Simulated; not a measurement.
# Li, Li55 defect cell: relaxing cell and atoms and relaxing the atoms, part 3 of 3

Aim: for Li, Li55 defect cell, 6 runs in a chain (relaxing cell and atoms and relaxing the atoms).

DFT PBE, scalar-relativistic, plane waves, PAW. The steps go on from the part before.

## 5. Relaxing the atoms

It takes the final geometry of step 2: a supercell is built; 1 atom is set at new places; Li added.

input.yaml reads:

```yaml
crystal:
  lattice:
    - [10.299722435, 0.0, 0.0]
    - [0.0, 10.299722435, 0.0]
    - [0.0, 0.0, 10.299722435]
  atoms:
    - { symbol: Li, position: [-0.12, 0.0, 0.0] }
    - { symbol: Li, position: [0.0, 0.0, 0.3333333333] }
    - { symbol: Li, position: [0.0, 0.0, 0.6666666667] }
    - { symbol: Li, position: [0.0, 0.3333333333, 0.0] }
    - { symbol: Li, position: [0.0, 0.3333333333, 0.3333333333] }
    - { symbol: Li, position: [0.0, 0.3333333333, 0.6666666667] }
    - { symbol: Li, position: [0.0, 0.6666666667, 0.0] }
    - { symbol: Li, position: [0.0, 0.6666666667, 0.3333333333] }
    - { symbol: Li, position: [0.0, 0.6666666667, 0.6666666667] }
    - { symbol: Li, position: [0.3333333333, 0.0, 0.0] }
    - { symbol: Li, position: [0.3333333333, 0.0, 0.3333333333] }
    - { symbol: Li, position: [0.3333333333, 0.0, 0.6666666667] }
    - { symbol: Li, position: [0.3333333333, 0.3333333333, 0.0] }
    - { symbol: Li, position: [0.3333333333, 0.3333333333, 0.3333333333] }
    - { symbol: Li, position: [0.3333333333, 0.3333333333, 0.6666666667] }
    - { symbol: Li, position: [0.3333333333, 0.6666666667, 0.0] }
    - { symbol: Li, position: [0.3333333333, 0.6666666667, 0.3333333333] }
    - { symbol: Li, position: [0.3333333333, 0.6666666667, 0.6666666667] }
    - { symbol: Li, position: [0.6666666667, 0.0, 0.0] }
    - { symbol: Li, position: [0.6666666667, 0.0, 0.3333333333] }
    - { symbol: Li, position: [0.6666666667, 0.0, 0.6666666667] }
    - { symbol: Li, position: [0.6666666667, 0.3333333333, 0.0] }
    - { symbol: Li, position: [0.6666666667, 0.3333333333, 0.3333333333] }
    - { symbol: Li, position: [0.6666666667, 0.3333333333, 0.6666666667] }
    - { symbol: Li, position: [0.6666666667, 0.6666666667, 0.0] }
    - { symbol: Li, position: [0.6666666667, 0.6666666667, 0.3333333333] }
    - { symbol: Li, position: [0.6666666667, 0.6666666667, 0.6666666667] }
    - { symbol: Li, position: [0.1666666667, 0.1666666667, 0.1666666667] }
    - { symbol: Li, position: [0.1666666667, 0.1666666667, 0.5] }
    - { symbol: Li, position: [0.1666666667, 0.1666666667, 0.8333333333] }
    - { symbol: Li, position: [0.1666666667, 0.5, 0.1666666667] }
    - { symbol: Li, position: [0.1666666667, 0.5, 0.5] }
    - { symbol: Li, position: [0.1666666667, 0.5, 0.8333333333] }
    - { symbol: Li, position: [0.1666666667, 0.8333333333, 0.1666666667] }
    - { symbol: Li, position: [0.1666666667, 0.8333333333, 0.5] }
    - { symbol: Li, position: [0.1666666667, 0.8333333333, 0.8333333333] }
    - { symbol: Li, position: [0.5, 0.1666666667, 0.1666666667] }
    - { symbol: Li, position: [0.5, 0.1666666667, 0.5] }
    - { symbol: Li, position: [0.5, 0.1666666667, 0.8333333333] }
    - { symbol: Li, position: [0.5, 0.5, 0.1666666667] }
    - { symbol: Li, position: [0.5, 0.5, 0.5] }
    - { symbol: Li, position: [0.5, 0.5, 0.8333333333] }
    - { symbol: Li, position: [0.5, 0.8333333333, 0.1666666667] }
    - { symbol: Li, position: [0.5, 0.8333333333, 0.5] }
    - { symbol: Li, position: [0.5, 0.8333333333, 0.8333333333] }
    - { symbol: Li, position: [0.8333333333, 0.1666666667, 0.1666666667] }
    - { symbol: Li, position: [0.8333333333, 0.1666666667, 0.5] }
    - { symbol: Li, position: [0.8333333333, 0.1666666667, 0.8333333333] }
    - { symbol: Li, position: [0.8333333333, 0.5, 0.1666666667] }
    - { symbol: Li, position: [0.8333333333, 0.5, 0.5] }
    - { symbol: Li, position: [0.8333333333, 0.5, 0.8333333333] }
    - { symbol: Li, position: [0.8333333333, 0.8333333333, 0.1666666667] }
    - { symbol: Li, position: [0.8333333333, 0.8333333333, 0.5] }
    - { symbol: Li, position: [0.8333333333, 0.8333333333, 0.8333333333] }
    - { symbol: Li, position: [0.12, 0.0, 0.0] }
scf:
  occupations: { method: methfessel_paxton, width: 0.1 }
output:
  forces: true
  stress: false
  eigenvalues: true
hamiltonian:
  xc: pbe
kpoints:
  mp_grid: { grid: [4, 4, 4] }
relax:
  f_tol: 0.01
  adjacent_minimum: "off"
```

Launch:

```bash
$ dft run input.yaml --threads 4 --pin off --max-ram 14336MiB --backend cpu --events-out ev --progress --plain --runs-dir out
```

Log, cut to the lines that bear on the results:

```text
Warning: RAYON_NUM_THREADS=4 ignored (pool sized by the plan → 4); use --threads N
[...]
Pseudopotentials: kind: paw
Pseudopotential: Li, paw, valence charge 3, recommended cutoff 420 eV (normal), Li.paw
Functional definition: PBE
[...]
Crystal: 55 atoms, lattice volume = 1092.639 Å³
Basis set: ecut = 420 eV, 21367 PW (Γ), exchange–correlation on 144×144×144 points (8 copies of the dense FFT grid, shifted against one another)
[...]
    - { symbol: Li, position: [0.8359419013225747, 0.5, 0.16100981380217058] }
    - { symbol: Li, position: [0.8365806685954049, 0.5, 0.5] }
    - { symbol: Li, position: [0.8359419013225747, 0.5, 0.8389901861978293] }
    - { symbol: Li, position: [0.825535738506217, 0.8192682073686834, 0.18073179263131645] }
    - { symbol: Li, position: [0.8359419013225747, 0.8389901861978293, 0.5] }
    - { symbol: Li, position: [0.825535738506217, 0.8192682073686834, 0.8192682073686834] }
    - { symbol: Li, position: [0.1145204965072722, 1.355049998966724e-19, -1.531129942335283e-20] }
```

Run time: 3.8 min. Hardware: 4 threads of Intel Xeon 6975P-C (Granite Rapids), shared host; peak memory 4.8 GiB.

Step by step:

| step | energy from step 1 (eV/cell) | largest force component (eV/Å) |
| --- | --- | --- |
| 1 | 0.0000 | 1.0885 |
| 2 | -0.6303 | 0.2924 |
| 3 | -0.7273 | 0.0227 |
| 4 | -0.7298 | 0.0028 |
| 5 | -0.7303 | 0.0055 |
| 6 | -0.7310 | 0.0065 |
| 7 | -0.7312 | 0.0034 |

Step 1 is the start.

## 6. Relaxing the atoms

It takes the final geometry of step 2: a supercell is built; Li added.

Changes to input.yaml since step 5:

```diff
@@ -6,3 +6,3 @@
   atoms:
-    - { symbol: Li, position: [-0.12, 0.0, 0.0] }
+    - { symbol: Li, position: [0.0, 0.0, 0.0] }
     - { symbol: Li, position: [0.0, 0.0, 0.3333333333] }
@@ -60,3 +60,3 @@
     - { symbol: Li, position: [0.8333333333, 0.8333333333, 0.8333333333] }
-    - { symbol: Li, position: [0.12, 0.0, 0.0] }
+    - { symbol: Li, position: [0.1666666667, 0.1666666667, 0.0] }
 scf:
```

Launch:

```bash
$ dft run input.yaml --threads 4 --pin off --max-ram 14336MiB --backend cpu --events-out ev --progress --plain --runs-dir out
```

Log, cut to the lines that bear on the results:

```text
Warning: RAYON_NUM_THREADS=4 ignored (pool sized by the plan → 4); use --threads N
[...]
[... 3 set-up lines as earlier in the session ...]
[...]
Crystal: 55 atoms, lattice volume = 1092.639 Å³
Basis set: ecut = 420 eV, 21367 PW (Γ), exchange–correlation on 144×144×144 points (8 copies of the dense FFT grid, shifted against one another)
[...]
    - { symbol: Li, position: [0.8274218070599318, 0.5059115262734014, 0.5] }
    - { symbol: Li, position: [0.8262561064191417, 0.5070772269141917, 0.8304683588151912] }
    - { symbol: Li, position: [0.8262561064191417, 0.8262561064191417, 0.16953164118480896] }
    - { symbol: Li, position: [0.8274218070599318, 0.8274218070599318, 0.5] }
    - { symbol: Li, position: [0.8262561064191417, 0.8262561064191417, 0.8304683588151912] }
    - { symbol: Li, position: [0.16666666666666666, 0.16666666666666666, -5.358954798173491e-21] }
```

Wall time 3.8 min (4 threads of Intel Xeon 6975P-C (Granite Rapids), shared host); peak memory 4.8 GiB.

Relaxation path:

```csv
step,E - E(step 1) (eV/cell),largest force component (eV/Å)
1,0.0000,2.6361
2,-0.7719,1.9456
3,-1.4174,1.1180
4,-1.7208,0.4274
5,-1.8322,0.0220
6,-1.8322,0.0223
7,-1.8340,0.0017
```

Step 1 is the start.

## 7. Relaxing the atoms

It takes the final geometry of step 2: a supercell is built; Li added.

Changes to input.yaml since step 6:

```diff
@@ -60,3 +60,3 @@
     - { symbol: Li, position: [0.8333333333, 0.8333333333, 0.8333333333] }
-    - { symbol: Li, position: [0.1666666667, 0.1666666667, 0.0] }
+    - { symbol: Li, position: [0.1666666667, 0.0833333333, 0.0] }
 scf:
```

Launch:

```bash
$ dft run input.yaml --threads 4 --pin off --max-ram 14336MiB --backend cpu --events-out ev --progress --plain --runs-dir out
```

Log, cut to the lines that bear on the results:

```text
Warning: RAYON_NUM_THREADS=4 ignored (pool sized by the plan → 4); use --threads N
[...]
[... 3 set-up lines as earlier in the session ...]
[...]
Crystal: 55 atoms, lattice volume = 1092.639 Å³
Basis set: ecut = 420 eV, 21367 PW (Γ), exchange–correlation on 144×144×144 points (8 copies of the dense FFT grid, shifted against one another)
[...]
    - { symbol: Li, position: [0.8237983043506366, 0.5043724644259691, 0.5] }
    - { symbol: Li, position: [0.8255107829645578, 0.4991636886238593, 0.8324397566521996] }
    - { symbol: Li, position: [0.8230696922328163, 0.8187809892664845, 0.18276554108171533] }
    - { symbol: Li, position: [0.8280645293523463, 0.8454094096597645, 0.5] }
    - { symbol: Li, position: [0.8230696922328163, 0.8187809892664845, 0.8172344589182846] }
    - { symbol: Li, position: [0.16666666666666666, 0.08333333333333333, -3.712990110163062e-20] }
```

Run time: 3.5 min. Hardware: 4 threads of Intel Xeon 6975P-C (Granite Rapids), shared host; peak memory 3.9 GiB.

Relaxation path:

```csv
step,E - E(step 1) (eV/cell),largest force component (eV/Å)
1,0.0000,1.6521
2,-0.9740,0.9685
3,-1.5745,0.3735
4,-1.8499,0.0761
5,-1.8672,0.0101
6,-1.8686,0.0024
7,-1.8692,0.0028
```

Step 1 is the start.

## 8. The runs side by side

This closing draws on all 3 parts.

```
step            system    k mesh  energy above the lowest (eV)  gap on the mesh (eV)     time
   2                Li  18×18×18                           n/a                  0.00    2.2 s
   3  Li55 defect cell     4×4×4                         0.000                  0.00  2.5 min
   4  Li55 defect cell     4×4×4                         0.026                  0.00  4.9 min
   5  Li55 defect cell     4×4×4                         0.186                  0.00  3.8 min
   6  Li55 defect cell     4×4×4                         0.188                  0.00  3.8 min
   7  Li55 defect cell     4×4×4                         0.072                  0.00  3.5 min
```

Energies compare only among runs of one formula, size, charge, level and basis; each such set counts from its lowest member.

| quantity | value |
| --- | --- |
| relaxed cell, step 2 | a = 3.433 Å, b = 3.433 Å, c = 3.433 Å, α = 90.00°, β = 90.00°, γ = 90.00° |

In words: The values hold for the settings typed; their convergence was not tested in this session.
